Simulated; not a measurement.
**Cs4N3: from a guess to a relaxed structure**

The task: take a trial cell of Cs4N3 to zero force and stress.

Program: an electronic-structure code. Level of theory: DFT PBE, scalar-relativistic, plane waves, PAW. These are calculated values, not measurements.

### Step 1. The starting structure

It takes space group Pm-3m (No. 221, cubic). Conventional cell: a = 5.791 Å, b = 5.791 Å, c = 5.791 Å, α = 90.00°, β = 90.00°, γ = 90.00°. Cs (site symmetry m-3m) is surrounded by 6 N at 2.90 Å. Cs (site symmetry 4/mmm) is surrounded by 4 N at 2.90 Å. Around N (site symmetry 4/mmm) lie 6 Cs at 2.90 Å.

Coordinates:

```cif
data_structure
_symmetry_space_group_name_H-M 'Pm-3m'
_symmetry_Int_Tables_number 221
_cell_length_a 5.7912
_cell_length_b 5.7912
_cell_length_c 5.7912
_cell_angle_alpha 90.000
_cell_angle_beta 90.000
_cell_angle_gamma 90.000
_cell_volume 194.23
loop_
_atom_site_label
_atom_site_type_symbol
_atom_site_symmetry_multiplicity
_atom_site_Wyckoff_symbol
_atom_site_fract_x
_atom_site_fract_y
_atom_site_fract_z
_atom_site_occupancy
Cs1 Cs 1 b 0.50000 0.50000 0.50000 1
Cs2 Cs 3 d 0.50000 0.00000 0.00000 1
N1 N 3 c 0.50000 0.50000 0.00000 1
```

The cell is invented: species swapped into a database cell of W3N4 (Pm-3m, No. 221), with N on the W sites and Cs on the N sites. Lengths come from tabulated atomic sizes and are only a guess.

### Step 2. The guess as it stands, on a coarse mesh

The input, input.yaml:

```yaml
crystal:
  lattice:
    - [5.79121004, 0.0, 0.0]
    - [0.0, 5.79121004, 0.0]
    - [0.0, 0.0, 5.79121004]
  atoms:
    - { symbol: Cs, position: [0.5, 0.5, 0.5] }
    - { symbol: Cs, position: [0.5, 0.0, 0.0] }
    - { symbol: Cs, position: [0.0, 0.5, 0.0] }
    - { symbol: Cs, position: [0.0, 0.0, 0.5] }
    - { symbol: "N", position: [0.5, 0.5, 0.0] }
    - { symbol: "N", position: [0.0, 0.5, 0.5] }
    - { symbol: "N", position: [0.5, 0.0, 0.5] }
basis:
  ecutwfc: 420
kpoints:
  mp_grid: { grid: [4, 4, 4] }
hamiltonian:
  xc: pbe
scf:
  occupations: { method: gaussian, width: 0.1 }
  lower_state_search: "off"
output:
  forces: true
  stress: true
  eigenvalues: true
```

Launch:

```bash
$ dft run input.yaml --threads 1 --pin off --max-ram 2048MiB --backend cpu --events-out ev --progress --plain --runs-dir out
```

Log (excerpt; [...] marks lines left out):

```text
Warning: RAYON_NUM_THREADS=1 ignored (pool sized by the plan → 1); use --threads N
[...]
Pseudopotentials: kind: paw
Pseudopotential: Cs, paw, valence charge 9, recommended cutoff 420 eV (normal), Cs.paw
Pseudopotential: N, paw, valence charge 5, recommended cutoff 420 eV (normal), N.paw
Functional definition: PBE
[...]
Crystal: 7 atoms, lattice volume = 194.226 Å³
Basis set: ecut = 420 eV, 3791 PW (Γ), exchange–correlation on 80×80×80 points (8 copies of the dense FFT grid, shifted against one another)
Bands: 33, of which v1, the nominal top of the filled ones, is band 26 counted from 1 (25 counted from 0)
Symmetry: 48 space group operations
Space group: Pm-3m (ITA 221), of the structure as read, at distance tolerance 5.8e-5 Å
k-points: 10 of 64
[...]
SCF iter   1: F=—  HF=-23825.769128 eV  |F-HF|=—  |Δ(HF+E_count)|=         —  Δρ=2.82e-3  dr2=2.19e-2  ethr=1.77e-3  ⟨swp⟩=11.4  Hψ=1754  notcnv=0  defer=2
[...]
SCF iter   7: F=-23825.768115 eV  HF=-23825.768115 eV  |F-HF|=5.63e-9  |Δ(HF+E_count)|=   2.78e-8  Δρ=2.67e-6  dr2=1.63e-8  ethr=1.96e-10  ⟨swp⟩=10.3  Hψ=1572  notcnv=0
[...]
SCF converged after 7 iterations
Free energy (F): -23825.768115 eV
[...]
E sigma→0 (E₀):  -23825.750167 eV
Entropy (-TS):   -0.035896 eV (-5.128 meV/atom)
Fermi energy:    6.745009 eV
[...]
--- Forces (eV/Å), atoms counted from 1 ---
  atom   1  Cs     0.00000000    -0.00000000    -0.00000000
  atom   2  Cs    -0.00000000    -0.00000000    -0.00000000
  atom   3  Cs     0.00000000    -0.00000000     0.00000000
  atom   4  Cs     0.00000000     0.00000000    -0.00000000
  atom   5  N      0.00000000    -0.00000000     0.00000000
  atom   6  N      0.00000000    -0.00000000     0.00000000
  atom   7  N      0.00000000    -0.00000000     0.00000000
[...]
--- Stress (GPa, compression-positive) ---
        2.507916      -0.000000       0.000000
       -0.000000       2.507916       0.000000
        0.000000       0.000000       2.507916
  P = ⅓ Tr σ = 2.5079 GPa (25.079 kbar)
--- Band table (eV; the first three rows and the last of 10) ---
[...]
```

It took 3.8 s on 1 thread of Arm Neoverse V2, shared host; peak memory 0.39 GiB.

The probe gives pressure 2.5 GPa, largest force 0.00 eV/Å, gap on this mesh none (metal). A cheap, loose relaxation comes first.

### Step 3. Spin check on a coarse mesh

input.yaml, as its differences from that of step 2:

```diff
@@ -10,5 +10,5 @@
     - { symbol: Cs, position: [0.0, 0.0, 0.5] }
-    - { symbol: "N", position: [0.5, 0.5, 0.0] }
-    - { symbol: "N", position: [0.0, 0.5, 0.5] }
-    - { symbol: "N", position: [0.5, 0.0, 0.5] }
+    - { symbol: "N", position: [0.5, 0.5, 0.0], spin: 1.0 }
+    - { symbol: "N", position: [0.0, 0.5, 0.5], spin: 1.0 }
+    - { symbol: "N", position: [0.5, 0.0, 0.5], spin: 1.0 }
 basis:
@@ -26 +26,4 @@
   eigenvalues: true
+  populations: true
+magnetization:
+  spin_polarized: true
```

Launch:

```bash
$ dft run input.yaml --threads 1 --pin off --max-ram 2048MiB --backend cpu --events-out ev --progress --plain --runs-dir out
```

Log (excerpt; [...] marks lines left out):

```text
[...]
SCF converged after 14 iterations
Magnetization: 5.0034 μB (28.0017 up, 22.9983 down)
Absolute magnetization: 5.1024 μB (∫|ρ↑−ρ↓|, with the PAW one-centre terms)
Spin contamination: 0.0639 ħ² per cell (⟨S²⟩ above its minimum at these occupations)
Per-site moments (μB) at R_I (Å): [(0.15672006310914643, 1.19443707075), (0.06241594087913665, 1.19443707075), (0.062415940879136704, 1.19443707075), (0.06241594087913706, 1.19443707075), (1.4714419267366288, 1.19443707075), (1.4714419267366288, 1.19443707075), (1.4714419267366292, 1.19443707075)]
Free energy (F): -23826.564663 eV
[...]
E sigma→0 (E₀):  -23826.541384 eV
Entropy (-TS):   -0.046558 eV (-6.651 meV/atom)
Fermi energy:    7.261140 eV
[...]
--- Forces (eV/Å), atoms counted from 1 ---
  atom   1  Cs     0.00000000    -0.00000000    -0.00000000
  atom   2  Cs    -0.00000000    -0.00000000     0.00000000
  atom   3  Cs     0.00000000    -0.00000000    -0.00000000
  atom   4  Cs     0.00000000     0.00000000     0.00000000
  atom   5  N      0.00000000     0.00000000     0.00000000
  atom   6  N      0.00000000    -0.00000000     0.00000000
  atom   7  N      0.00000000    -0.00000000     0.00000000
[...]
--- Stress (GPa, compression-positive) ---
        5.564375      -0.000000       0.000000
       -0.000000       5.564375       0.000000
        0.000000      -0.000000       5.564375
  P = ⅓ Tr σ = 5.5644 GPa (55.644 kbar)
--- Band table (eV; the first three rows and the last of 20) ---
[...]
--- Löwdin populations: 7 sites ---
  site symbol       q [e]    m [muB]
     0     Cs      8.0810     0.1027
     1     Cs      8.0979     0.0249
     2     Cs      8.0979     0.0249
     3     Cs      8.0979     0.0249
     4      N      5.9886     1.6289
     5      N      5.9886     1.6289
     6      N      5.9886     1.6289
  spilling = 0.012927 (of n_electrons = 51.000000)
```

Run time: 12 s. Hardware: 1 thread of Arm Neoverse V2, shared host; peak memory 0.45 GiB.

By site:

```tsv
atom	moment in the atom's sphere (μB)	Löwdin electrons
Cs1	0.16	8.08
Cs2	0.06	8.10
Cs3	0.06	8.10
Cs4	0.06	8.10
N5	1.47	5.99
N6	1.47	5.99
N7	1.47	5.99
```

The Löwdin counts miss 0.66 of the 51 electrons, which the atomic orbitals do not span, so they are no charges.

The same cell is solved with trial moments on N. The largest site moment that stays is 1.47 μB and the cell's total 5.00 μB. The workflow keeps spin only above 0.25 μB on a site, so spin is kept from here on.

(Continued in part 2 of 2.)
